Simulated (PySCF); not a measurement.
# C₅H₁₁O₂P: runs on many settings, part 2 of 2

PySCF 2.14.0. Atoms count from 0.

## 5. Indirect couplings: PBE0/pcseg-1

Job settings and geometry (Å):

```
{"job": {"kind": "j", "xc": "PBE0", "basis": "pcseg-1"}, "charge": 0, "multiplicity": 1}
C      2.677521     0.228383     0.495162
C      1.903158    -0.034803    -0.786781
C      0.495507     0.545653    -0.716959
P     -0.434073    -0.254651     0.650454
O     -0.331040    -1.716120     0.702311
C     -2.183109     0.394705     0.477418
C     -3.089695    -0.592755    -0.172106
O     -2.478221     1.491379     0.865370
H      2.727154     1.294717     0.708061
H      3.691590    -0.155595     0.414349
H      2.187643    -0.276657     1.328231
H      1.825332    -1.113507    -0.941519
H      2.431533     0.395310    -1.641371
H      0.506354     1.625182    -0.562869
H     -0.049534     0.332337    -1.642884
H     -0.029288     0.421288     1.801688
H     -2.650199    -0.897087    -1.122852
H     -3.119837    -1.483565     0.456325
H     -4.090600    -0.194965    -0.319489
```

Method: PBE0/pcseg-1 indirect spin-spin coupling, non-relativistic, gas phase.

The program printed:

```text
coarse grid: 16048 points
cycle   1  E = -688.0297030690  dE =  1.192e+00  |g| = 1.085e+00  |ddm| = 4.342e+00
cycle   2  E = -687.1183755208  dE =  9.113e-01  |g| = 2.387e+00  |ddm| = 3.848e+00
cycle   3  E = -688.2660912864  dE = -1.148e+00  |g| = 1.805e-01  |ddm| = 2.967e+00
cycle   4  E = -688.2722845598  dE = -6.193e-03  |g| = 9.916e-02  |ddm| = 2.863e-01
cycle   5  E = -688.2743052799  dE = -2.021e-03  |g| = 3.642e-02  |ddm| = 1.085e-01
cycle   6  E = -688.2745622526  dE = -2.570e-04  |g| = 7.508e-03  |ddm| = 3.804e-02
cycle   7  E = -688.2745737732  dE = -1.152e-05  |g| = 2.384e-03  |ddm| = 9.885e-03
cycle   8  E = -688.2745750661  dE = -1.293e-06  |g| = 5.039e-04  |ddm| = 3.064e-03
final grid: 149480 points
cycle   9  E = -688.3447382235  dE = -1.829e-05  |g| = 1.345e-02  |ddm| = 3.219e-02
cycle  10  E = -688.3446534120  dE =  8.481e-05  |g| = 2.471e-02  |ddm| = 3.272e-02
cycle  11  E = -688.3447757516  dE = -1.223e-04  |g| = 2.886e-03  |ddm| = 2.201e-02
cycle  12  E = -688.3447776147  dE = -1.863e-06  |g| = 2.721e-04  |ddm| = 2.634e-03
cycle  13  E = -688.3447776245  dE = -9.790e-09  |g| = 1.857e-04  |ddm| = 4.528e-04
cycle  14  E = -688.3447776310  dE = -6.473e-09  |g| = 4.493e-05  |ddm| = 2.154e-04
cycle  15  E = -688.3447776314  dE = -4.429e-10  |g| = 1.203e-05  |ddm| = 6.801e-05
converged SCF energy = -688.3447776314

Indirect spin-spin couplings (Hz)
  i      j    bonds     total        FC       PSO       DSO        SD
  0 C    1 C    1     44.049    44.030    -0.176     0.195         -
  0 C    2 C    2     -1.200    -1.059    -0.172     0.031         -
  0 C    3 P    3      5.548     5.720    -0.193     0.065    -0.046
  0 C    4 O    4     -0.174    -0.095    -0.082     0.003         -
  0 C    6 C    5      0.188     0.212     0.023    -0.047         -
  0 C    8 H    1    132.696   131.102     0.884     0.710         -
  0 C    9 H    1    135.923   134.394     0.872     0.658         -
  0 C   10 H    1    132.626   130.996     0.850     0.780         -
  0 C   11 H    2     -3.578    -3.657     0.201    -0.123         -
  0 C   12 H    2     -3.234    -3.255     0.206    -0.185         -
  0 C   13 H    3      1.873     1.778     0.041     0.054         -
  0 C   14 H    3      8.374     8.515     0.263    -0.404         -
  0 C   15 H    4      0.551     0.393    -0.102     0.261         -
  1 C    2 C    1     44.019    44.150    -0.377     0.246         -
  1 C    3 P    2     -4.266    -3.833    -0.334     0.075    -0.173
  1 C    4 O    3     -0.213    -0.277     0.071    -0.007         -
  1 C    5 C    3      1.299     1.356    -0.014    -0.043         -
  1 C    6 C    4      0.206     0.219     0.026    -0.040         -
  1 C    8 H    2     -3.493    -3.559     0.199    -0.133         -
  1 C    9 H    2     -2.232    -2.313     0.236    -0.155         -
  1 C   10 H    2     -3.466    -3.586     0.180    -0.060         -
  1 C   11 H    1    141.120   139.641     0.531     0.948         -
  1 C   12 H    1    142.957   141.414     0.657     0.886         -
  1 C   13 H    2     -3.370    -3.496     0.191    -0.065         -
  1 C   14 H    2     -2.998    -3.150     0.187    -0.035         -
  1 C   15 H    3     -0.067    -0.054     0.050    -0.063         -
  2 C    3 P    1     69.891    69.098    -4.070     0.315     4.548
  2 C    4 O    2     -2.497    -2.622     0.090     0.035         -
  2 C    5 C    2      4.076     4.077    -0.053     0.051         -
  2 C    6 C    3     -0.160    -0.208     0.061    -0.014         -
  2 C    7 O    3     -0.840    -0.690    -0.154     0.004         -
  2 C    8 H    3      2.761     2.652    -0.017     0.126         -
  2 C    9 H    3     10.589    10.705     0.259    -0.375         -
  2 C   10 H    3      2.020     1.953    -0.027     0.093         -
  2 C   11 H    2     -3.666    -3.833     0.139     0.027         -
  2 C   12 H    2     -1.572    -1.707     0.178    -0.044         -
  2 C   13 H    1    140.178   138.415     0.714     1.049         -
  2 C   14 H    1    136.750   134.870     0.830     1.051         -
  2 C   15 H    2      8.883     9.096    -0.140    -0.074         -
  2 C   17 H    4     -0.545    -0.424     0.100    -0.222         -
  3 P    4 O    1    157.194   115.069    41.816    -0.116     0.425
  3 P    5 C    1     83.942    81.779    -2.767     0.385     4.546
  3 P    6 C    2     50.002    50.152     0.190     0.048    -0.388
  3 P    7 O    2    -17.909   -15.177     0.074     0.009    -2.814
  3 P    8 H    4     -0.635    -0.394    -0.157     0.053    -0.137
  3 P    9 H    4      0.310     0.634     0.109    -0.325    -0.107
  3 P   10 H    4     -0.681    -0.538    -0.487     0.712    -0.367
  3 P   11 H    3      4.591     5.030    -0.487     0.226    -0.177
  3 P   12 H    3     24.646    24.722     0.261    -0.476     0.139
  3 P   13 H    2     -2.090    -1.904    -0.525     0.120     0.218
  3 P   14 H    2    -10.605   -10.193    -0.798     0.156     0.230
  3 P   15 H    1    405.806   405.439    -1.582     1.230     0.719
  3 P   16 H    3     -2.792    -2.608    -0.184     0.272    -0.272
  3 P   17 H    3     -2.846    -2.556    -0.198     0.158    -0.250
  3 P   18 H    3     14.936    14.813     0.345    -0.495     0.272
  4 O    5 C    2     -3.034    -2.940    -0.110     0.016         -
  4 O    6 C    3      0.080     0.092    -0.002    -0.010         -
  4 O   10 H    5     -0.183    -0.027    -0.008    -0.148         -
  4 O   13 H    3     -0.128    -0.681     0.215     0.338         -
  4 O   14 H    3      0.204     0.250    -0.140     0.094         -
  4 O   15 H    2     -5.907    -6.190    -0.067     0.350         -
  4 O   16 H    4     -0.213    -0.158     0.027    -0.082         -
  4 O   17 H    4     -0.502    -0.393     0.072    -0.180         -
  4 O   18 H    4     -0.207    -0.225    -0.146     0.164         -
  5 C    6 C    1     48.562    50.721    -2.439     0.280         -
  5 C    7 O    1     16.901    -4.946    21.945    -0.097         -
  5 C    9 H    5     -0.250    -0.130     0.111    -0.230         -
  5 C   10 H    5     -0.154    -0.001    -0.011    -0.142         -
  5 C   11 H    4     -0.328    -0.178     0.022    -0.172         -
  5 C   12 H    4      0.482     0.570     0.109    -0.198         -
  5 C   13 H    3     -0.268    -0.332    -0.095     0.160         -
  5 C   14 H    3      0.940     0.771    -0.126     0.295         -
  5 C   15 H    2      9.798     9.882    -0.179     0.095         -
  5 C   16 H    2     -4.806    -4.640    -0.321     0.156         -
  5 C   17 H    2     -6.112    -6.074    -0.201     0.164         -
  5 C   18 H    2     -4.505    -4.141    -0.345    -0.020         -
  6 C    7 O    2     -0.060    -2.490     2.390     0.041         -
  6 C   15 H    3      1.495     1.679     0.211    -0.394         -
  6 C   16 H    1    134.710   132.994     0.924     0.792         -
  6 C   17 H    1    136.775   135.175     0.825     0.775         -
  6 C   18 H    1    141.690   140.266     0.700     0.723         -
  7 O   12 H    5     -0.207    -0.238    -0.076     0.107         -
  7 O   13 H    4     -0.216    -0.094    -0.038    -0.084         -
  7 O   15 H    3     -0.676    -0.584    -0.032    -0.059         -
  7 O   16 H    3     -3.585    -4.392     0.553     0.254         -
  7 O   17 H    3     -3.664    -4.305     0.401     0.240         -
  7 O   18 H    3     -0.883    -1.666     0.744     0.039         -
  8 H    9 H    2    -12.561   -12.046     2.064    -2.579         -
  8 H   10 H    2    -11.247   -10.907     1.913    -2.253         -
  8 H   11 H    3     10.842    11.705     1.835    -2.699         -
  8 H   12 H    3      1.794     1.916     0.445    -0.567         -
  8 H   13 H    4      0.372    -0.242    -0.907     1.522         -
  8 H   14 H    4     -0.738    -0.312     0.972    -1.398         -
  8 H   15 H    5      0.523    -0.074    -0.498     1.096         -
  8 H   16 H    7     -0.286    -0.003     0.343    -0.626         -
  8 H   17 H    7     -0.347     0.002     0.407    -0.757         -
  8 H   18 H    7     -0.294    -0.007     0.431    -0.718         -
  9 H   10 H    2    -13.302   -12.911     1.948    -2.339         -
  9 H   11 H    3      1.848     1.894     0.343    -0.388         -
  9 H   12 H    3      2.517     2.590     0.320    -0.393         -
  9 H   13 H    4     -0.759    -0.356     0.983    -1.386         -
  9 H   14 H    4      1.228     1.691     1.152    -1.615         -
  9 H   16 H    7     -0.245     0.011     0.380    -0.635         -
  9 H   17 H    7     -0.296     0.000     0.416    -0.712         -
  9 H   18 H    7     -0.290     0.012     0.512    -0.814         -
 10 H   11 H    3      2.993     2.826     0.089     0.078         -
 10 H   12 H    3     10.826    11.685     1.820    -2.678         -
 10 H   13 H    4     -0.321    -0.230     0.358    -0.450         -
 10 H   14 H    4     -0.997    -0.454     0.991    -1.535         -
 10 H   15 H    5      1.079    -0.223    -1.514     2.816         -
 10 H   16 H    7     -0.348     0.009     0.237    -0.593         -
 10 H   17 H    7     -0.326    -0.006     0.163    -0.484         -
 10 H   18 H    7     -0.373     0.004     0.444    -0.821         -
 11 H   12 H    2    -12.963   -12.653     1.734    -2.044         -
 11 H   13 H    3     10.153    10.958     1.743    -2.548         -
 11 H   14 H    3      2.026     1.809     0.120     0.096         -
 11 H   15 H    4     -0.696    -0.063     0.423    -1.056         -
 11 H   17 H    6     -0.205     0.002     0.162    -0.370         -
 11 H   18 H    6     -0.315    -0.015     0.453    -0.754         -
 12 H   13 H    3      2.617     2.575     0.313    -0.271         -
 12 H   14 H    3      2.980     2.875     0.194    -0.088         -
 12 H   15 H    4     -0.903    -0.390     0.822    -1.335         -
 12 H   17 H    6     -0.375    -0.037     0.519    -0.857         -
 12 H   18 H    6     -0.225     0.049     0.494    -0.769         -
 13 H   14 H    2    -13.164   -13.194     1.702    -1.671         -
 13 H   15 H    3      0.126    -0.217    -0.288     0.631         -
 13 H   17 H    5     -0.516     0.017     0.669    -1.202         -
 13 H   18 H    5     -0.261     0.029     0.491    -0.781         -
 14 H   15 H    3      6.865     8.346     0.973    -2.454         -
 14 H   16 H    5      0.804     0.059    -1.270     2.016         -
 15 H   16 H    4     -1.387    -0.170     0.717    -1.934         -
 15 H   17 H    4     -0.874    -0.153     0.352    -1.073         -
 16 H   17 H    2    -18.798   -18.675     1.875    -1.997         -
 16 H   18 H    2    -11.262   -10.811     2.107    -2.559         -
 17 H   18 H    2    -12.169   -11.712     2.113    -2.570         -
```

Run time: 1.9 min. Hardware: 1 thread, shared host.

The basis is not made for couplings: without tight functions at the nuclei these values are rough.

A choice of the couplings up to four bonds, sorted by the number of bonds, with means over like pairs; isotopes 13C, 1H, 17O, 31P:

| pair | bonds | J (Hz) | Fermi contact (Hz) | dihedral (°) |
| --- | --- | --- | --- | --- |
| P3–H15 | 1 | 405.8 | 405.4 | – |
| P3–O4 | 1 | 157.2 | 115.1 | – |
| C1–H12 | 1 | 143.0 | 141.4 | – |
| C1–H11 | 1 | 141.1 | 139.6 | – |
| C2–H13 | 1 | 140.2 | 138.4 | – |
| C6–H16 | 1 | 137.7 | 136.1 | – |
| C2–H14 | 1 | 136.8 | 134.9 | – |
| C0–H8 | 1 | 133.7 | 132.2 | – |
| P3–C5 | 1 | 83.9 | 81.8 | – |
| P3–C6 | 2 | 50.0 | 50.2 | – |
| P3–O7 | 2 | -17.9 | -15.2 | – |
| H16–H17 | 2 | -14.1 | -13.7 | – |
| H13–H14 | 2 | -13.2 | -13.2 | – |
| H11–H12 | 2 | -13.0 | -12.7 | – |
| H8–H9 | 2 | -12.4 | -12.0 | – |
| P3–H14 | 2 | -10.6 | -10.2 | – |
| C5–H15 | 2 | 9.8 | 9.9 | – |
| C2–H15 | 2 | 8.9 | 9.1 | – |
| P3–H12 | 3 | 24.6 | 24.7 | 176 |
| H11–H13 | 3 | 10.2 | 11.0 | -180 |
| C0–H14 | 3 | 8.4 | 8.5 | -179 |
| H14–H15 | 3 | 6.9 | 8.3 | -159 |
| C0–P3 | 3 | 5.5 | 5.7 | -62 |
| H8–H11 | 3 | 5.2 | 5.5 | – |
| C2–H8 | 3 | 5.1 | 5.1 | – |
| H8–H12 | 3 | 5.0 | 5.4 | – |
| P3–H11 | 3 | 4.6 | 5.0 | 58 |

The spin-dipole term was solved for some atoms only; pairs without it lack that part.

The response was solved for the nuclei of C, H, P alone, so couplings that need other nuclei can be missing.

Quadrupole couplings from the field gradients of the same density:

| atom | isotope | eQq/h (MHz) | η |
| --- | --- | --- | --- |
| O7 | 17O | 11.7 | 0.45 |
| O4 | 17O | -5.377 | 0.10 |

Shifts (KT3/pcSseg-1, unscaled) and these couplings together give the proton spectrum at 400 MHz below.

1H NMR δ 6.99 (dd, J = 405.8, 6.9 Hz, 1H), 2.68 (d, J = 3.1 Hz, 3H), 2.34 (m, 1H), 1.89 (m, 1H), 1.85 (m, 1H), 1.28 (m, 1H), 1.25 (t, J = 5.1 Hz, 3H).

## 6. Outcome

This closing draws on all 2 parts.

```
                                                             quantity                                            value
                                13C shifts against TMS (KT3/pcSseg-1)                209.9, 33.0, 31.2, 20.9, 16.7 ppm
1H shifts against TMS (KT3/pcSseg-1, means over atoms taken as alike)     6.99, 2.68, 2.34, 1.89, 1.85, 1.28, 1.25 ppm
                                31P shifts against PH3 (KT3/pcSseg-1)                                        263.5 ppm
                                17O shifts against H2O (KT3/pcSseg-1)                                  667.7, 75.8 ppm
                                     lowest singlet (HCTH407/cc-pVDZ)                      3.37 eV (368 nm), f = 0.002
                             brightest single state of those computed                      state 2, 4.09 eV, f = 0.005
                                                       lowest triplet                                          2.86 eV
                         largest coupling of the table (PBE0/pcseg-1)                         1J(P,H) P3–H15, 405.8 Hz
                                        property runs in this session  4, of which 0 failed and 1 gave unsound results
```

What this shows: Single values in the summary come from the first run of each kind that ended normally (HCTH407/cc-pVDZ; KT3/pcSseg-1; PBE0/pcseg-1), which need not be the best level. At KT3/pcSseg-1: The largest span, 1290 ppm, is at O7, where the paramagnetic term is -737 ppm. The first singlet state (HOMO→LUMO 1.00) lies at 3.37 eV and is weak; of the 3 states computed, the strongest absorption comes from state 2 at 4.09 eV. The lowest triplet lies 0.51 eV below the lowest singlet (triplets in Tamm-Dancoff, singlets in full TDDFT). In the run at PBE0/pcseg-1, the largest coupling of the table is P3–H15, 405.8 Hz, of which the Fermi-contact term gives 405.4 Hz. Couplings across rotatable bonds belong to this one conformer; where others are populated, the observed values are averages. Couplings from bases without tight functions are rough.
